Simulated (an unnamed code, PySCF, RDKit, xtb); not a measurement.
# Isomers of C7H5FS, a sample narrowed down, part 2 of 2

A sample of isomers of C7H5FS is drawn. Aim: find which of them has the lowest free energy at 298.15 K, then its properties. The sample is small against all isomers, and the most stable one of this formula need not be in it.

xtb, the unnamed code and PySCF; isolated molecules. The steps go on from the part before.

### Step 11. c464a at CCSD(T)/def2-SVP

input.yaml

```yaml
crystal:
  periodic: [false, false, false]
  atoms:
    - {symbol: C, position_ang: [-2.386803, 1.022683, -3.150075]}
    - {symbol: C, position_ang: [-1.830051, 0.548566, -2.166200]}
    - {symbol: C, position_ang: [-1.185143, 0.010317, -1.020603]}
    - {symbol: C, position_ang: [-0.826905, 0.742379, 0.174061]}
    - {symbol: C, position_ang: [-0.208107, -0.013467, 1.143635]}
    - {symbol: C, position_ang: [0.292140, 0.409403, 2.489074]}
    - {symbol: C, position_ang: [-0.806284, -1.320380, -0.896782]}
    - {symbol: F, position_ang: [-0.977840, -2.279287, -1.798607]}
    - {symbol: S, position_ang: [-0.036162, -1.685225, 0.621811]}
    - {symbol: H, position_ang: [-2.877616, 1.436648, -4.019276]}
    - {symbol: H, position_ang: [-1.034362, 1.814383, 0.292144]}
    - {symbol: H, position_ang: [-0.212035, -0.136316, 3.314055]}
    - {symbol: H, position_ang: [1.384107, 0.243487, 2.601254]}
    - {symbol: H, position_ang: [0.098088, 1.490168, 2.630449]}
basis:
  gaussian:
    orbitals: def2-SVP
correlation:
  method: ccsd_t
  frozen_orbitals: {F: 1, S: 5, H: 0, C: 1}
```

Started as:

```console
dft run input.yaml --threads 4 --pin off --max-ram 7830MiB --events-out events.jsonl --progress --plain --runs-dir runs
```

Standard output, shortened:

```text
Warning: RAYON_NUM_THREADS=4 ignored (pool sized by the plan → 4); use --threads N
Functional definition: HF
  name "HF"
[...]
1573 factors; integrals over basis functions are off by at most 1.2e-3 eV
[...]
mean field -20801.67123499 eV, -764.4473180067 hartree, gradient 9.1e-6 eV, S^2 0.000000; 0 other end points of the search recorded, 0 dependent functions left out; unrestricted orbitals would lower it
13 core orbitals not correlated: weight in the atoms' cores, before any rotation towards them, 1.000 or more for the frozen orbitals, at most 0.000 for the correlated occupied ones
reference -20801.67123499 eV, -764.4473180067 hartree; 23, 23 occupied and 119, 119 virtual orbitals, 1573 factors
second order -33.37766781 eV of doubles, -0.00000000 eV of singles
cycle   1  -33.37410496 eV  change    3.6e-3 eV  update   1.5e-1
[...]
cycle  10  -34.59694377 eV  change    3.2e-5 eV  update   2.4e-5
perturbative correction -1.46210524 eV, -0.0537313764 hartree
Total energy: -20837.73028400 eV, -765.7724636161 hartree
```

It took 37 s on 4 threads of Arm Neoverse V2, shared host; peak memory 1.6 GiB.

For c425a, c464a, c524a, c105a, c831a the log finds that unrestricted Hartree-Fock orbitals lie lower, a sign to watch the closed-shell reference there.

### Step 12. The ranking

Energies in kcal/mol from c425a; G adds the thermal terms to the CCSD(T)/def2-SVP + MP2/def2-TZVPP - MP2/def2-SVP energy. The columns left of the relaxed level are at the tight-binding geometries.

| label | SMILES | spin | GFN2-xTB | HF/STO-3G | r2SCAN-D4/def2-SVP | PBE-D3(BJ)/def2-SVP | HF/def2-SVP | MP2/def2-SVP | CCSD(T)/def2-SVP + MP2/def2-TZVPP - MP2/def2-SVP | G | share at equilibrium | T1 |
| --- | --- | --- | --- | --- | --- | --- | --- | --- | --- | --- | --- | --- |
| c425a | CC#Cc1csc(F)c1 | singlet | 0.0 | 0.0 | 0.0 | 0.0 | 0.0 | 0.0 | 0.0 | 0.0 | 99.2 % | 0.013 |
| c464a | C#Cc1cc(C)sc1F | singlet | 4.8 | 3.1 | 3.9 | 4.1 | 4.1 | 2.3 | 2.8 | 2.9 | 0.8 % | 0.013 |
| c831a | C#CCc1cc(F)cs1 | singlet | 6.9 | 12.2 | 8.6 | 8.2 | 5.2 | 5.5 | 3.9 | 4.4 | 0.1 % | 0.013 |
| c105a | C#CC1=C(F)CCC1=S | singlet | 9.8 | 22.3 | 7.2 | 7.8 | 3.5 | 7.8 | 7.9 | 8.8 | < 0.1 % | 0.017 |
| c524a | Fc1cc(S)cc2c1C2 | singlet | 11.2 | 28.7 | 7.2 | 6.4 | 14.1 | 12.3 | 15.8 | 16.6 | < 0.1 % | 0.012 |

Lowest found: c425a, `CC#Cc1csc(F)c1`, a singlet. Bond lengths: C1–C2 1.455 Å, C2–C3 1.228 Å, C3–C4 1.424 Å, C4–C5 1.393 Å, C4–C7 1.446 Å, C6–C7 1.371 Å, C6–F8 1.331 Å, C5–S9 1.733 Å, C6–S9 1.750 Å, C1–H10 1.110 Å, C1–H11 1.111 Å, C1–H12 1.111 Å, C5–H13 1.096 Å, C7–H14 1.096 Å. Some angles: C1–C2–C3 179.9°, C2–C3–C4 179.3°, C3–C4–C5 123.9°, C3–C4–C7 123.9°, C5–C4–C7 112.2°, C4–C5–S9 112.6°, C4–C7–C6 111.4°, C7–C6–F8 127.4°, C7–C6–S9 113.4°, F8–C6–S9 119.2°.

```xyz
14

C    -2.0916    3.0708   -0.7186
C    -1.4505    1.8164   -0.3548
C    -0.9076    0.7589   -0.0470
C    -0.2896   -0.4760    0.3002
C     0.8169   -0.5828    1.1399
C     0.0400   -2.7799    0.3147
C    -0.7386   -1.7644   -0.1786
F    -0.0890   -4.0838    0.0802
S     1.3268   -2.2243    1.3618
H    -1.7449    3.9040   -0.0721
H    -1.8710    3.3516   -1.7706
H    -3.1957    3.0069   -0.6166
H     1.3559    0.2303    1.6386
H    -1.5914   -1.9176   -0.8504
```

### Step 13. Density, orbitals and dipole (PBE0/def2-SVPD)

input.yaml

```yaml
crystal:
  periodic: [false, false, false]
  atoms:
    - {symbol: C, position_ang: [-2.091634, 3.070764, -0.718649]}
    - {symbol: C, position_ang: [-1.450450, 1.816432, -0.354756]}
    - {symbol: C, position_ang: [-0.907608, 0.758855, -0.047002]}
    - {symbol: C, position_ang: [-0.289575, -0.475973, 0.300232]}
    - {symbol: C, position_ang: [0.816901, -0.582840, 1.139891]}
    - {symbol: C, position_ang: [0.039961, -2.779852, 0.314712]}
    - {symbol: C, position_ang: [-0.738613, -1.764364, -0.178642]}
    - {symbol: F, position_ang: [-0.089026, -4.083766, 0.080243]}
    - {symbol: S, position_ang: [1.326785, -2.224265, 1.361783]}
    - {symbol: H, position_ang: [-1.744905, 3.903976, -0.072070]}
    - {symbol: H, position_ang: [-1.871037, 3.351590, -1.770574]}
    - {symbol: H, position_ang: [-3.195667, 3.006860, -0.616646]}
    - {symbol: H, position_ang: [1.355900, 0.230341, 1.638615]}
    - {symbol: H, position_ang: [-1.591355, -1.917617, -0.850350]}
basis:
  gaussian:
    orbitals: def2-SVPD
hamiltonian:
  xc: {name: PBE0}
output: {forces: true, orbitals: {seedname: orbitals}}
```

Started as:

```console
dft run input.yaml --threads 4 --pin off --max-ram 7830MiB --events-out events.jsonl --progress --plain --runs-dir runs
```

Standard output, shortened:

```text
Warning: RAYON_NUM_THREADS=4 ignored (pool sized by the plan → 4); use --threads N
Functional definition: PBE0
  name "PBE0"
[...]
1963 factors; their error is unknown
[...]
mean field -20865.05321113 eV, -766.7765626680 hartree, gradient 7.0e-5 eV, S^2 0.000000; 0 other end points of the search recorded, 0 dependent functions left out
[...]
reference -20865.05326197 eV, -766.7765645364 hartree; 36, 36 occupied and 194, 194 virtual orbitals, 1963 factors
[...]
Atom 9 at    -1.744905     3.903976    -0.072070 Å, force    -0.081670    -0.275093    -0.174332 eV/Å
Atom 10 at    -1.871037     3.351590    -1.770574 Å, force    -0.042567    -0.116444     0.310613 eV/Å
Atom 11 at    -3.195667     3.006860    -0.616646 Å, force     0.333884    -0.018289    -0.017063 eV/Å
Atom 12 at     1.355900     0.230341     1.638615 Å, force    -0.164830    -0.235821    -0.151279 eV/Å
Atom 13 at    -1.591355    -1.917617    -0.850350 Å, force     0.224856     0.048965     0.178192 eV/Å
Dipole moment:    -0.102513     0.440340    -0.032940 e Å
```

Wall time 5.7 s (4 threads of Arm Neoverse V2, shared host); peak memory 0.85 GiB.

### Step 14. Electronic excitations (TD-PBE0/def2-SVPD)

An in-house driver calls PySCF's response routines at TD-PBE0/def2-SVPD; it has no typed input.

Standard output:

```text
coarse grid: 13416 points
cycle   1  E = -766.6262528732  dE =  1.415e+00  |g| = 5.036e-01  |ddm| = 1.496e+01
cycle   2  E = -766.5611911870  dE =  6.506e-02  |g| = 7.284e-01  |ddm| = 3.219e+00
cycle   3  E = -766.6810885513  dE = -1.199e-01  |g| = 1.291e-01  |ddm| = 1.543e+00
cycle   4  E = -766.6845549092  dE = -3.466e-03  |g| = 6.846e-02  |ddm| = 4.989e-01
cycle   5  E = -766.6855511811  dE = -9.963e-04  |g| = 2.478e-02  |ddm| = 1.458e-01
cycle   6  E = -766.6856984196  dE = -1.472e-04  |g| = 6.861e-03  |ddm| = 9.390e-02
cycle   7  E = -766.6857078805  dE = -9.461e-06  |g| = 2.098e-03  |ddm| = 2.642e-02
final grid: 128672 points
cycle   8  E = -766.7765877224  dE = -2.226e-05  |g| = 8.309e-03  |ddm| = 1.985e-01
cycle   9  E = -766.7765587321  dE =  2.899e-05  |g| = 1.300e-02  |ddm| = 5.625e-02
cycle  10  E = -766.7766051686  dE = -4.644e-05  |g| = 2.417e-03  |ddm| = 4.447e-02
cycle  11  E = -766.7766066169  dE = -1.448e-06  |g| = 5.225e-04  |ddm| = 5.155e-03
cycle  12  E = -766.7766066782  dE = -6.134e-08  |g| = 1.971e-04  |ddm| = 2.044e-03
cycle  13  E = -766.7766066874  dE = -9.195e-09  |g| = 6.428e-05  |ddm| = 5.740e-04
cycle  14  E = -766.7766066884  dE = -1.055e-09  |g| = 1.909e-05  |ddm| = 2.866e-04
cycle  15  E = -766.7766066885  dE = -9.459e-11  |g| = 5.458e-06  |ddm| = 7.093e-05
converged SCF energy = -766.7766066885

Static polarisability (au): isotropic 108.212, principal 62.540 92.027 170.069

Singlet excitations
state   eV       nm        f      main configurations
  1   4.8894    253.6   0.20570   H->L 0.92
  2   5.0765    244.2   0.00025   H->L+1 0.86, H-2->L 0.09
  3   5.2014    238.4   0.00019   H-2->L 0.84, H->L+1 0.10
  4   5.3304    232.6   0.03085   H-1->L 0.78, H->L+2 0.18
  5   5.8224    212.9   0.00085   H-1->L+1 0.83, H->L+5 0.09
  6   5.8448    212.1   0.20596   H->L+2 0.66, H-1->L 0.13, H-2->L+1 0.09
  7   6.0056    206.4   0.00129   H->L+3 0.53, H->L+4 0.16, H->L+5 0.13
  8   6.1411    201.9   0.00069   H->L+3 0.40, H->L+4 0.25, H->L+5 0.23

Triplet excitations (Tamm-Dancoff, eV): 3.0974 4.1826 4.7423
```

The roots found:

| excited state | energy (eV) | strength |
| --- | --- | --- |
| 1 | 4.889 | 0.2057 |
| 2 | 5.077 | 0.0003 |
| 3 | 5.201 | 0.0002 |
| 4 | 5.330 | 0.0308 |
| 5 | 5.822 | 0.0008 |
| 6 | 5.845 | 0.2060 |
| 7 | 6.006 | 0.0013 |
| 8 | 6.141 | 0.0007 |

### Step 15. NMR shieldings (GIAO PBE0/pcSseg-1)

An in-house driver calls PySCF's response routines at GIAO PBE0/pcSseg-1; it has no typed input.

Standard output:

```text
coarse grid: 13416 points
cycle   1  E = -766.9589689229  dE =  1.492e+00  |g| = 5.365e-01  |ddm| = 4.106e+00
cycle   2  E = -766.8928888832  dE =  6.608e-02  |g| = 7.702e-01  |ddm| = 1.169e+00
cycle   3  E = -767.0179427955  dE = -1.251e-01  |g| = 1.274e-01  |ddm| = 7.369e-01
cycle   4  E = -767.0211218911  dE = -3.179e-03  |g| = 6.960e-02  |ddm| = 1.812e-01
cycle   5  E = -767.0221267047  dE = -1.005e-03  |g| = 2.571e-02  |ddm| = 7.414e-02
cycle   6  E = -767.0222801399  dE = -1.534e-04  |g| = 7.048e-03  |ddm| = 2.399e-02
cycle   7  E = -767.0222898495  dE = -9.710e-06  |g| = 2.210e-03  |ddm| = 7.553e-03
final grid: 128672 points
cycle   8  E = -767.0863978168  dE = -2.598e-05  |g| = 8.310e-03  |ddm| = 8.024e-02
cycle   9  E = -767.0863711315  dE =  2.669e-05  |g| = 1.291e-02  |ddm| = 2.307e-02
cycle  10  E = -767.0864141705  dE = -4.304e-05  |g| = 2.419e-03  |ddm| = 1.603e-02
cycle  11  E = -767.0864155707  dE = -1.400e-06  |g| = 5.216e-04  |ddm| = 2.256e-03
cycle  12  E = -767.0864156282  dE = -5.748e-08  |g| = 2.129e-04  |ddm| = 6.230e-04
cycle  13  E = -767.0864156388  dE = -1.060e-08  |g| = 6.795e-05  |ddm| = 2.442e-04
cycle  14  E = -767.0864156399  dE = -1.152e-09  |g| = 1.902e-05  |ddm| = 8.872e-05
cycle  15  E = -767.0864156400  dE = -8.504e-11  |g| = 5.033e-06  |ddm| = 2.282e-05
converged SCF energy = -767.0864156400

GIAO shielding tensors (ppm)
atom      isotropic    diamagn.    paramagn.     s11        s22        s33       span
  0 C      176.916     252.277     -75.362    168.933    169.192    192.621     23.688
  1 C       88.689     267.047    -178.358     11.621     31.295    223.149    211.528
  2 C      103.235     244.314    -141.080     13.947     14.441    281.316    267.369
  3 C       57.333     261.467    -204.134    -21.285     49.896    143.389    164.673
  4 C       55.384     254.095    -198.711    -38.179     69.082    135.250    173.429
  5 C        5.449     261.762    -256.313    -60.917     25.886     51.378    112.294
  6 C       67.114     250.053    -182.939      2.626     56.811    141.905    139.279
  7 F      298.094     467.869    -169.775    214.683    283.892    395.707    181.025
  8 S      301.799    1055.473    -753.675    191.871    306.713    406.813    214.941
  9 H       28.885      27.868       1.017     23.844     27.208     35.603     11.759
 10 H       28.838      28.264       0.575     23.976     26.980     35.560     11.584
 11 H       28.867      26.491       2.376     23.914     27.094     35.594     11.679
 12 H       24.459      31.373      -6.914     21.150     25.521     26.707      5.558
 13 H       24.545      30.363      -5.818     21.298     25.114     27.223      5.924
```

Isotropic shieldings, averaged over atoms that the bond graph makes equivalent (absolute, not shifts):

| atoms | shielding (ppm) |
| --- | --- |
| C1 | 176.9 |
| C2 | 88.7 |
| C3 | 103.2 |
| C4 | 57.3 |
| C5 | 55.4 |
| C6 | 5.4 |
| C7 | 67.1 |
| F8 | 298.1 |
| S9 | 301.8 |
| H10, H11, H12 | 28.86 |
| H13 | 24.46 |
| H14 | 24.55 |

### Step 16. The cation at the same geometry (PBE0/def2-SVPD)

Changes to input.yaml since step 13:

```diff
@@ -21,3 +21,6 @@
 hamiltonian:
-  xc: {name: PBE0}
-output: {forces: true, orbitals: {seedname: orbitals}}
+  xc: pbe0
+magnetization:
+  spin_polarized: true
+  initial_magnetization: 1
+total_charge: 1
```

Started as:

```console
dft run input.yaml --threads 4 --pin off --max-ram 7830MiB --events-out events.jsonl --progress --plain --runs-dir runs
```

Standard output, shortened:

```text
Warning: RAYON_NUM_THREADS=4 ignored (pool sized by the plan → 4); use --threads N
[... 2 set-up lines as earlier in the session ...]
[...]
1963 factors; their error is unknown
[...]
mean field -20856.87666919 eV, -766.4760802940 hartree, gradient 1.1e-5 eV, S^2 0.769037; 4 other end points of the search recorded, 0 dependent functions left out
reference -20856.87672360 eV, -766.4760822935 hartree; 36, 35 occupied and 194, 195 virtual orbitals, 1963 factors
Total energy: -20856.87672360 eV, -766.4760822935 hartree
```

It took 12 s on 4 threads of Arm Neoverse V2, shared host; peak memory 1.1 GiB.

Difference from the parent: 8.18 eV.

### Step 17. The anion at the same geometry (PBE0/def2-SVPD)

Changes to input.yaml since step 16:

```diff
@@ -1 +1,3 @@
+basis:
+  gaussian: {orbitals: def2-SVPD}
 crystal:
@@ -17,10 +19,5 @@
     - {symbol: H, position_ang: [-1.591355, -1.917617, -0.850350]}
-basis:
-  gaussian:
-    orbitals: def2-SVPD
-hamiltonian:
-  xc: pbe0
-magnetization:
-  spin_polarized: true
-  initial_magnetization: 1
-total_charge: 1
+total_charge: -1
+magnetization: {spin_polarized: true, initial_magnetization: 1}
+hamiltonian: {xc: {name: PBE0}}
+scf: {lower_state_search: off}
```

Started as:

```console
dft run input.yaml --threads 4 --pin off --max-ram 7830MiB --events-out events.jsonl --progress --plain --runs-dir runs
```

Standard output, shortened:

```text
Warning: RAYON_NUM_THREADS=4 ignored (pool sized by the plan → 4); use --threads N
[... 2 set-up lines as earlier in the session ...]
[...]
1963 factors; their error is unknown
[...]
mean field -20864.45640075 eV, -766.7546302912 hartree, gradient 6.3e-6 eV, S^2 0.761788; 0 other end points of the search recorded, 0 dependent functions left out
reference -20864.45645046 eV, -766.7546321180 hartree; 37, 36 occupied and 193, 194 virtual orbitals, 1963 factors
Total energy: -20864.45645046 eV, -766.7546321180 hartree
Checks for a lower state left out: stability, starts, cluster_reference, orbital_swaps, neighbouring_geometries, increment
```

Wall time 6 s (4 threads of Arm Neoverse V2, shared host); peak memory 0.93 GiB.

Parent less the species with the added electron: -0.60 eV. The extra electron isn't bound at this geometry, so the number measures the basis, not the molecule.

### Step 18. The triplet at the same geometry (PBE0/def2-SVPD)

input.yaml

```yaml
basis:
  gaussian:
    orbitals: def2-SVPD
crystal:
  periodic: [false, false, false]
  atoms:
    - symbol: C
      position_ang: [-2.091634, 3.070764, -0.718649]
    - symbol: C
      position_ang: [-1.450450, 1.816432, -0.354756]
    - symbol: C
      position_ang: [-0.907608, 0.758855, -0.047002]
    - symbol: C
      position_ang: [-0.289575, -0.475973, 0.300232]
    - symbol: C
      position_ang: [0.816901, -0.582840, 1.139891]
    - symbol: C
      position_ang: [0.039961, -2.779852, 0.314712]
    - symbol: C
      position_ang: [-0.738613, -1.764364, -0.178642]
    - symbol: F
      position_ang: [-0.089026, -4.083766, 0.080243]
    - symbol: S
      position_ang: [1.326785, -2.224265, 1.361783]
    - symbol: H
      position_ang: [-1.744905, 3.903976, -0.072070]
    - symbol: H
      position_ang: [-1.871037, 3.351590, -1.770574]
    - symbol: H
      position_ang: [-3.195667, 3.006860, -0.616646]
    - symbol: H
      position_ang: [1.355900, 0.230341, 1.638615]
    - symbol: H
      position_ang: [-1.591355, -1.917617, -0.850350]
magnetization:
  spin_polarized: true
  initial_magnetization: 2
hamiltonian:
  xc: {name: PBE0}
```

Started as:

```console
dft run input.yaml --threads 4 --pin off --max-ram 7830MiB --events-out events.jsonl --progress --plain --runs-dir runs
```

Standard output, shortened:

```text
Warning: RAYON_NUM_THREADS=4 ignored (pool sized by the plan → 4); use --threads N
[... 2 set-up lines as earlier in the session ...]
[...]
1963 factors; their error is unknown
[...]
mean field -20861.95933861 eV, -766.6628649501 hartree, gradient 4.3e-5 eV, S^2 2.048173; 2 other end points of the search recorded, 0 dependent functions left out
reference -20861.95938843 eV, -766.6628667808 hartree; 37, 35 occupied and 193, 195 virtual orbitals, 1963 factors
Total energy: -20861.95938843 eV, -766.6628667808 hartree
```

Wall time 11 s (4 threads of Arm Neoverse V2, shared host); peak memory 1.1 GiB.

It lies 3.09 eV above the singlet.

### Step 19. Outcome

What follows sums up all 2 parts.

| quantity | value |
| --- | --- |
| lowest structure found | CC#Cc1csc(F)c1, singlet |
| next finalist | C#Cc1cc(C)sc1F, singlet, 2.9 kcal/mol higher in G |
| share at equilibrium, among the finalists | 99.2 % |
| funnel | 19 starts, 18 minima at GFN2-xTB, 9 screening runs, 6 relaxed, 5 ranked |
| dipole moment (PBE0/def2-SVPD) | 2.18 D |
| HOMO energy (PBE0/def2-SVPD) | -6.47 eV |
| LUMO energy (PBE0/def2-SVPD) | -1.04 eV |
| HOMO–LUMO gap (PBE0/def2-SVPD) | 5.43 eV |
| lowest excitation (TD-PBE0/def2-SVPD) | 4.89 eV (f = 0.206) |
| strongest of the states computed, same level | 5.84 eV (f = 0.206) |
| lowest triplet excitation, same level, Tamm-Dancoff | 3.10 eV |
| vertical ionisation energy | 8.18 eV |
| vertical electron affinity | -0.60 eV (unbound: the value depends on the basis) |
| vertical triplet less singlet | +3.09 eV |

In words: The search ends on `CC#Cc1csc(F)c1`. The margin, 2.9 kcal/mol, is modest. GFN2-xTB, HF/STO-3G, r2SCAN-D4/def2-SVP, PBE-D3(BJ)/def2-SVP, HF/def2-SVP and MP2/def2-SVP already put its bonding pattern lowest among the structures in one piece. The search is not exhaustive (a finite list of starts, one conformer a finalist), so a lower isomer can't be ruled out. Only 14 drawn patterns were tried, so whole families of isomers are missing, and the result ranks this sample alone.
